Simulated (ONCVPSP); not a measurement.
# Oxygen: generating and testing an ONCV potential

Aim: build the potential from the settings below, then test how well it stands in for the atom: other configurations, scattering, ghost states and the plane-wave cutoff that it needs.

Method: ONCVPSP 4.0.1.1 (patched build), PBE, scalar-relativistic.

**1. Settings**

Typed settings, in words:

| Quantity | Value |
| --- | --- |
| element | oxygen (O, Z = 8) |
| type | optimised norm-conserving Vanderbilt (ONCV) |
| frozen core | none |
| valence charge | 8 |
| reference configuration | 1s2 2s1.5 2p4.5 |
| partial waves | 1s+2s: rc 0.40 bohr, ncon 4, nbas 7, qcut 34.6 1/bohr, 2 projectors; 2p: rc 1.45 bohr, ncon 4, nbas 8, qcut 8.3 1/bohr, 2 projectors, debl 1 Ha |
| local potential | polynomial inside 0.30 bohr (lpopt 5, dvloc0 1 Ha) |
| core correction | not asked for |

An earlier all-electron run gives the scale for the radii.

All-electron outer shells of the reference configuration (PBE, scalar-relativistic, ld1.x):

```tsv
shell	level (eV)	outermost node (bohr)	outermost maximum (bohr)
1s	-515.06	–	0.13
2s	-24.20	0.28	0.87
2p	-9.25	–	0.82
```

**2. The generation run**

Contents of O.dat:

```
# ATOM AND REFERENCE CONFIGURATION
# atsym  z   nc   nv     iexc    psfile
  O 8.00    0    3        4      upf
#
#   n    l    f
    1    0    2.00
    2    0    1.50
    2    1    4.50
#
# PSEUDOPOTENTIAL AND OPTIMIZATION
# lmax
    1
#
#   l,   rc,      ep,       ncon, nbas, qcut
    0    0.40    0.00    4    7   34.60
    1    1.45    0.00    4    8    8.30
#
# LOCAL POTENTIAL
# lloc, lpopt,  rc(5),   dvloc0
    4    5    0.30    1.00
#
# VANDERBILT-KLEINMAN-BYLANDER PROJECTORs
# l, nproj, debl
    0    2    3.20
    1    2    1.00
#
# MODEL CORE CHARGE
# icmod, fcfact, rcfact
    0    0.00    0.00
#
# LOG DERIVATIVE ANALYSIS
# epsh1, epsh2, depsh
  -12.00    5.00    0.04
#
# OUTPUT GRID
# rlmax, drl
    6.00    0.01
#
# TEST CONFIGURATIONS
# ncnf
    4
# nvcnf
#   n    l    f
    3
    1    0    2.00
    2    0    2.00
    2    1    4.00
#
    3
    1    0    2.00
    2    0    2.00
    2    1    3.00
#
    3
    1    0    2.00
    2    0    2.00
    2    1    2.00
#
    3
    1    0    2.00
    2    0    2.00
    2    1    1.00
#
```

On the command line:

```bash
$ oncvpsp.x < O.dat > O.out
```

What the program wrote to O.out (without the consistency checks and plot data):

```text
ONCVPSP  (Optimized Norm-Conservinng Vanderbilt PSeudopotential)
scalar-relativistic version 4.0.1.1, modified

#   n    l    f        energy (Ha)
    1    0    2.00    -1.8928220E+01
    2    0    1.50    -8.8914933E-01
    2    1    4.50    -3.3973831E-01

Reference configufation results
  iterations    19
  all-electron total energy (Ha)   -7.47272974D+01

Begin loop to  construct optimized pseudo wave functions
and semi-local pseudopoentials for all angular momenta

Calculating optimized projector #   1

 for l=   0

    Fraction of norm inside rc  0.936073
    Optimizing pswf for qcut=  34.63 a_B^-1,  ecut= 599.73 Ha
    Residual kinetic energy error=  7.27D-07 Ha

    Energy error per electron        Cutoff
         Ha          eV             Ha
         0.01000     0.27211      361.10
         0.00100     0.02721      437.14
         0.00010     0.00272      498.40
         0.00001     0.00027      546.68

Calculating optimized projector #   2

 for l=   0

    Fraction of norm inside rc  0.031692
    Optimizing pswf for qcut=  34.63 a_B^-1,  ecut= 599.73 Ha
    Residual kinetic energy error=  5.32D-07 Ha

    Energy error per electron        Cutoff
         Ha          eV             Ha
         0.01000     0.27211      278.48
         0.00100     0.02721      379.01
         0.00010     0.00272      462.40
         0.00001     0.00027      529.10

   Wellstate for l =  1  n =  3
     eigenvalue =   0.6603
     asymptotic potential =   1.1603
     half-point radius =  3.4587

Calculating optimized projector #   1

 for l=   1

    Fraction of norm inside rc  0.687846
    Optimizing pswf for qcut=   8.30 a_B^-1,  ecut=  34.46 Ha
    Residual kinetic energy error=  3.19D-05 Ha

    Energy error per electron        Cutoff
         Ha          eV             Ha
         0.01000     0.27211       21.65
         0.00100     0.02721       27.35
         0.00010     0.00272       31.95
         0.00001     0.00027       64.11

Calculating optimized projector #   2

 for l=   1

    Fraction of norm inside rc  0.141893
    Optimizing pswf for qcut=   8.30 a_B^-1,  ecut=  34.46 Ha
    Residual kinetic energy error=  4.05D-05 Ha

    Energy error per electron        Cutoff
         Ha          eV             Ha
         0.01000     0.27211       20.58
         0.00100     0.02721       27.32
         0.00010     0.00272       32.55
         0.00001     0.00027       47.51

Construct Vanderbilt / Kleinmman-Bylander projectors

B matrix Hermiticity error, ll=   0
   1   2    3.7343E-03

  Orthonormal projector coefficients -4.9110E+01 -1.2443E+01

B matrix Hermiticity error, ll=   1
   1   2    4.8657E-05

  Orthonormal projector coefficients -1.5570E+01 -2.2678E+00

Pseudoatom total energy  -73.551602

Diagnostic tests using Vanderbilt-Kleinman-Bylander pseudopotentials
  1 or more projectors used as specified by nproj input data

   l    rcore       rmatch      e in        delta e   norm test  slope test

   0   0.4015457   0.4137375 -18.9282197  -0.0000897   1.0005041   1.0004404
   0   0.4015457   0.4137375  -0.8891493   0.0001123   1.0001654   1.0001564

   1   1.4531180   1.4972378  -0.3397383  -0.0000030   1.0000385   1.0000490
   1   1.4531180   1.4972378   0.6602617  -0.0000002   1.0001166   1.0001166

 Testing for bound ghosts
   n   l    E NL Schr. Eq   E Basis Diag.   E Cutoff

   1   0      -18.928309      -18.927817   1172.19
   2   0       -0.889037        1.388477   1172.19

   2   1       -0.339741       -0.335190    143.07

 Testing for highly-localized positive-energy ghosts
       l    <radius>/rc     E Basis Diag.   E Cutoff

       1        0.930587        4.625402    143.07  WARNING - GHOST(+)

Test configuration 0

   n   l     f        eae           eps        diff
   1   0  2.0000  -18.92821971  -18.92830939   -8.97D-05
   2   0  1.5000   -0.88914933   -0.88903707    1.12D-04
   2   1  4.5000   -0.33973831   -0.33974128   -2.98D-06

    Total energies and differences
      AE_ref= -7.47272974D+01  AE_tst= -7.47272974D+01  dif=  0.00D+00
      PS_ref= -7.35516023D+01  PS_tst= -7.35516023D+01  dif=  9.95D-14
      PSP excitation error= -9.95D-14

Test configuration 1

   n   l     f        eae           eps        diff
   1   0  2.0000  -18.91476935  -18.89677963    1.80D-02
   2   0  2.0000   -0.88057190   -0.87961684    9.55D-04
   2   1  4.0000   -0.33186936   -0.33131232    5.57D-04

    Total energies and differences
      AE_ref= -7.47272974D+01  AE_tst= -7.50018258D+01  dif= -2.75D-01
      PS_ref= -7.35516023D+01  PS_tst= -7.38260042D+01  dif= -2.74D-01
      PSP excitation error= -1.26D-04

Test configuration 2

   n   l     f        eae           eps        diff
   1   0  2.0000  -19.60819054  -19.57173590    3.65D-02
   2   0  2.0000   -1.45761465   -1.45540273    2.21D-03
   2   1  3.0000   -0.89851879   -0.89419049    4.33D-03

    Total energies and differences
      AE_ref= -7.47272974D+01  AE_tst= -7.43980121D+01  dif=  3.29D-01
      PS_ref= -7.35516023D+01  PS_tst= -7.32241749D+01  dif=  3.27D-01
      PSP excitation error=  1.86D-03

Test configuration 3

   n   l     f        eae           eps        diff
   1   0  2.0000  -20.49678569  -20.42098493    7.58D-02
   2   0  2.0000   -2.14418580   -2.13689500    7.29D-03
   2   1  2.0000   -1.58911092   -1.57322975    1.59D-02

    Total energies and differences
      AE_ref= -7.47272974D+01  AE_tst= -7.31637494D+01  dif=  1.56D+00
      PS_ref= -7.35516023D+01  PS_tst= -7.19990975D+01  dif=  1.55D+00
      PSP excitation error=  1.10D-02

Test configuration 4

   n   l     f        eae           eps        diff
   1   0  2.0000  -21.56493167  -21.42371674    1.41D-01
   2   0  2.0000   -2.92121457   -2.90150837    1.97D-02
   2   1  1.0000   -2.38713604   -2.34654915    4.06D-02

    Total energies and differences
      AE_ref= -7.47272974D+01  AE_tst= -7.11841145D+01  dif=  3.54D+00
      PS_ref= -7.35516023D+01  PS_tst= -7.00463366D+01  dif=  3.51D+00
      PSP excitation error=  3.79D-02
```

Run time: 3 s. Hardware: 1 thread of Neoverse-N1, shared host.

All-electron and pseudo partial waves u(r) = r·R(r), from the program's wave files:

```
r (bohr)   1s AE   1s PS   2p AE   2p PS
   0.072  1.7549  1.5367  0.0596  0.0220
   0.145  2.0012  2.1022  0.1850  0.0866
   0.217  1.7281  1.8242  0.3234  0.1849
   0.290  1.3348  1.3525  0.4554  0.3083
   0.362  0.9773  0.9771  0.5675  0.4405
   0.435  0.6883  0.6879  0.6599  0.5717
   0.507  0.4764  0.4761  0.7308  0.6873
   0.580  0.3232  0.3230  0.7834  0.7818
   0.652  0.2180  0.2178  0.8182  0.8486
   0.725  0.1449  0.1448  0.8387  0.8890
   0.798  0.0956  0.0955  0.8468  0.9044
   0.870  0.0631  0.0631  0.8450  0.8994
   0.942  0.0415  0.0415  0.8356  0.8801
   1.015  0.0271  0.0270  0.8199  0.8514
   1.088  0.0176  0.0176  0.7997  0.8185
   1.160  0.0115  0.0114  0.7764  0.7857
   1.232  0.0075  0.0074  0.7507  0.7541
   1.305  0.0048  0.0048  0.7231  0.7238
   1.378  0.0031  0.0031  0.6945  0.6946
   1.450  0.0020  0.0020  0.6659  0.6659
   1.522  0.0013  0.0013  0.6372  0.6372
   1.595  0.0008  0.0008  0.6083  0.6083
   1.668  0.0005  0.0005  0.5798  0.5798
   1.740  0.0003  0.0003  0.5524  0.5524
   1.812  0.0002  0.0002  0.5257  0.5257
   1.885  0.0001  0.0001  0.4995  0.4994
```

**3. The configuration tests of the same run**

Energies count from the reference configuration 1s2 2s1.5 2p4.5; the error is all-electron less pseudo.

```csv
valence configuration,charge,ΔE all-electron (eV),error AE − PS (meV)
1s2 2s2 2p4,0,-7.470,-3.4
1s2 2s2 2p3,+1,8.960,+51
1s2 2s2 2p2,+2,42.545,+299
1s2 2s2 2p1,+3,96.414,+1031
```

**4. Logarithmic derivatives**

Taken from the files of the generation run. The phase is arctan(r·R′/R) of the radial function R, unwrapped, with energies in Ha. A pole is an energy at which the radial function vanishes at the test radius. The pseudo phase is shifted by a multiple of π to meet the all-electron one at the reference energy. Levels narrower than the energy grid can be missing from the poles. The last column is the largest difference on the grid between −0.5 and +0.5 Ha.

| channel | radius (bohr) | reference (Ha) | poles AE | poles PS | window around the reference with phases within 0.05 rad (Ha) | largest difference near zero (rad) |
| --- | --- | --- | --- | --- | --- | --- |
| s | 0.41 | -0.89 | none | none | the whole range | 0.000 |
| p | 1.47 | -0.34 | 0.52 | 0.52, 4.33 | below 2.3 | 0.000 |

Phases (rad) along the scan:

| E (Ha) | s AE | s PS | p AE | p PS |
| --- | --- | --- | --- | --- |
| -11.96 | 1.428 | 1.428 | 1.407 | 1.407 |
| -11.08 | 1.395 | 1.395 | 1.400 | 1.399 |
| -10.20 | 1.364 | 1.364 | 1.391 | 1.391 |
| -9.32 | 1.334 | 1.334 | 1.381 | 1.380 |
| -8.44 | 1.305 | 1.305 | 1.369 | 1.368 |
| -7.56 | 1.277 | 1.276 | 1.354 | 1.353 |
| -6.68 | 1.249 | 1.248 | 1.336 | 1.335 |
| -5.80 | 1.220 | 1.220 | 1.313 | 1.312 |
| -4.92 | 1.192 | 1.192 | 1.282 | 1.281 |
| -4.04 | 1.163 | 1.163 | 1.237 | 1.236 |
| -3.16 | 1.133 | 1.133 | 1.165 | 1.164 |
| -2.28 | 1.102 | 1.102 | 1.024 | 1.023 |
| -1.40 | 1.070 | 1.070 | 0.598 | 0.597 |
| -0.52 | 1.036 | 1.036 | -0.863 | -0.863 |
| 0.36 | 1.000 | 1.000 | -1.514 | -1.514 |
| 1.24 | 0.961 | 0.961 | -1.777 | -1.778 |
| 2.12 | 0.919 | 0.919 | -2.112 | -2.134 |
| 3.00 | 0.875 | 0.875 | -3.100 | -3.461 |
| 3.88 | 0.826 | 0.826 | -4.125 | -4.479 |
| 4.76 | 0.773 | 0.773 | -4.428 | -5.001 |

**5. Convergence and ghost test**

From the same output: the cutoffs (Ha) at which the residual kinetic energy of the hardest occupied pseudo-wave falls to 1 and 0.1 mHa per electron are 437 Ha and 498 Ha.

The program's own ghost test: no bound ghost flagged; GHOST(+) flagged for p at 125.9 eV.

Cutoff (Ha) at which the first wave of each channel reaches a given error (Ha per electron):

| error | s | p |
| --- | --- | --- |
| 1.0e-02 | 361.1 | 21.6 |
| 3.2e-03 | 400.7 | 24.6 |
| 1.0e-03 | 437.1 | 27.4 |
| 3.2e-04 | 469.3 | 29.8 |
| 1.0e-04 | 498.4 | 32.0 |
| 3.2e-05 | 523.5 | 35.2 |
| 1.0e-05 | 546.7 | 64.1 |

**6. What came out**

```
                                                quantity                       value
  cutoffs for 1 and 0.1 mHa per electron, occupied waves           437 Ha and 498 Ha
                                            bound ghosts                  none found
                                          GHOST(+) flags                 p at 126 eV
                            largest test error (AE − PS)  +1031 meV, for 1s2 2s2 2p1
largest phase difference near zero energy, channels read                   0.000 rad
```

**Reading.** By total energies transferability is poor: the largest error is 1031 meV on 96.4 eV, for 1s2 2s2 2p1. That test lies far up in energy; among those under 40 eV, nearer to bonding, the largest error is 51 meV. The potential is very hard: the looser tolerance needs 437 Ha. At the looser tolerance the 1s wave is the slowest; 2s needs 379 Ha. It is free of bound ghosts as far as tested. Near zero energy the phases of the channels with partial waves agree within 0.001 rad. The program also flags highly localised states, GHOST(+) (p). These are tests on the free atom; a crystal test is still owed.
